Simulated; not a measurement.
A first try at a rigid scan of one bond length of CH₄F₂Si, SMILES C[SiH](F)F, using the program's Python interface.

`scan_ch4f2si.py`
```python
"""Potential curve of CH4F2Si along one bond."""

import dft as az
from ase import Atoms
import matplotlib.pyplot as plt
import numpy as np


def main() -> None:
    atoms = Atoms(["C", "Si", "F", "F", "H", "H", "H", "H"], positions=[
        [-0.3467, 0.8227, -0.152],
        [0.3178, -0.7975, 0.1733],
        [1.8859, -0.6669, 0.2147],
        [-0.0108, -1.7751, -1.0219],
        [-0.0276, 1.2642, -1.1307],
        [-0.1317, 1.5965, 0.622],
        [-1.4604, 0.8268, -0.2164],
        [-0.1344, -1.3277, 1.4551],
    ])
    mol = az.Crystal.molecule_from_ase(atoms)

    symbols = [site.symbol for site in mol.cartesian_sites]
    start = np.array([site.position_ang for site in mol.cartesian_sites])
    axis = (start[0] - start[1]) / np.linalg.norm(start[0] - start[1])
    moving = [0, 4, 5, 6]
    lengths, energies = [1.51, 1.64, 1.78, 1.96, 2.23, 2.67, 3.21, 3.92], []
    for length in lengths:
        xyz = start.copy()
        xyz[moving] += (length - np.linalg.norm(start[0] - start[1])) * axis
        point = az.Crystal.molecule()
        for symbol, xyz in zip(symbols, xyz):
            point = point.atom(symbol, xyz.tolist())
        calculation = (
            point.calculation()
            .basis(gaussian="6-31G*")
            .functional("PBE")
            .spin("collinear", total=1)
        )
        r = calculation.run(threads=1, backend="cpu").report
        energies.append(r["free_energy_ev"])
        print(f"r = {length:6.3f} A  E = {energies[-1]:.5f} eV  <S^2> = {abs(r['mean_field']['state']['spin_squared']):.3f}")

    print("energy above the lowest point (eV):", [round(e - min(energies), 3) for e in energies])
    plt.figure(figsize=(4.5, 3))
    plt.plot(lengths, np.array(energies) - min(energies), "o-")
    plt.xlabel("bond length (A)")
    plt.ylabel("E - E(min) (eV)")
    plt.tight_layout()
    plt.savefig("scan.png", dpi=100)


if __name__ == "__main__":
    main()
```

```console
$ python scan_ch4f2si.py
Traceback (most recent call last):
  File "scan_ch4f2si.py", line 53, in <module>
    main()
    ~~~~^^
  File "scan_ch4f2si.py", line 39, in main
    r = calculation.run(threads=1, backend="cpu").report
        ~~~~~~~~~~~~~~~^^^^^^^^^^^^^^^^^^^^^^^^^^
  ...
dft.GaussianBasisError: a molecule whose nuclei and cores have a total charge of 42 cannot have a net charge of 0 together with 1 unpaired electrons
$ echo $?
1
```
(Library frames cut from the traceback.)

Find the fault and give the corrected script.

The fault: the count of unpaired electrons doesn't fit the count of electrons. The correction:

```diff
--- before
+++ after
@@ -36,3 +36,2 @@
             .functional("PBE")
-            .spin("collinear", total=1)
         )
```

With that change:

```console
$ python scan_ch4f2si.py
r =  1.510 A  E = -14403.41832 eV  <S^2> = 0.000
r =  1.640 A  E = -14404.85413 eV  <S^2> = 0.000
r =  1.780 A  E = -14405.44549 eV  <S^2> = 0.000
r =  1.960 A  E = -14405.43272 eV  <S^2> = 0.000
r =  2.230 A  E = -14404.72315 eV  <S^2> = 0.000
r =  2.670 A  E = -14403.21967 eV  <S^2> = 0.000
r =  3.210 A  E = -14401.72480 eV  <S^2> = 0.000
r =  3.920 A  E = -14400.52330 eV  <S^2> = 0.000
energy above the lowest point (eV): [2.027, 0.591, 0.0, 0.013, 0.722, 2.226, 3.721, 4.922]
```

Reading the output:
- Total energies depend on the basis set; only differences at equal settings carry meaning.
- The rest of the molecule is held rigid at a force-field or estimated start geometry, and the basis set is modest; single-reference methods fail as a bond breaks.
- The orbitals are restricted, so S² is zero by construction.
- Toward dissociation an unrestricted state can lie under the restricted one, by tenths of an eV for polar bonds under a functional and by 1 to 2 eV or more for others.
- Hardware and time: 12 s on 1 thread of Arm Neoverse V1, on a shared host, peak memory 0.21 GiB.

(Lines on the test bed's own set-up are left out of the output.)
